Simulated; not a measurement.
Runs of the program on HfGe. The structure is cubic, space group Pm-3m (No. 221). The conventional cell has a = 3.501 Å, b = 3.501 Å, c = 3.501 Å, α = 90.00°, β = 90.00°, γ = 90.00°. Hf (site symmetry m-3m) is surrounded by 8 Ge at 3.03 Å. Ge (site symmetry m-3m) has 8 Hf at 3.03 Å as nearest neighbours. The cell was built by a generator and needn't be a form met in nature.

```csv
task,level,spin,cell,k mesh,points for each segment of the path,gap on the mesh (eV),pressure (GPa),relaxed volume (Å³/atom)
relaxation of cell and atoms,LDA,off,relaxed,8 × 8 × 8,-,none,0.0,(a)
band structure,PBEsol,off,as given,8 × 8 × 8,14,none,-15.0,-
relaxation of cell and atoms,PBEsol,off,relaxed,8 × 8 × 8,-,none,0.0,18.08
band structure,LDA,"SOC, no magnetisation",as given,6 × 6 × 6,14,none,-18.2,-
```

Alike in all rows: potentials or basis built-in PAW; cutoff (eV) 420; smearing fermi-dirac 0.05 eV.

Q: Estimate the missing entries.

A: (a) 17.55.

Caveats: the PAW data sets come from PBE, with cores solved anew for the run's functional, which leaves a small shift of forces and pressure; the volume moved by over 15 % (some runs); the plane-wave basis is chosen anew once the cell has moved, so the energies of steps on either side of that aren't comparable (some runs); spin-orbit coupling is left out, which moves the levels of the heavy elements (some runs); so large a pressure means that the cell lies far from this level's equilibrium, or that cutoff or potentials fall short (some runs).

A k mesh can miss the band edges, and rows without SOC leave out spin-orbit coupling on Ge, Hf.

A gap of «none» marks a metal or a gap under the smearing width.

Wall-clock times with 2 atoms in the input: PBEsol band structure, 2.4 s; PBEsol cell relaxation, 6.7 s; LDA cell relaxation, 8.7 s; LDA band structure with spin-orbit coupling, 14 s. They ran on 2 threads of Arm Neoverse V1. Launch command: `dft run input.yaml --threads 2 --pin off --max-ram 5632MiB --backend cpu --events-out ev --progress --plain --runs-dir out`. The times give a sense of scale, and aren't a controlled comparison. The hosts were shared, so the times are rough. The program was a development build.
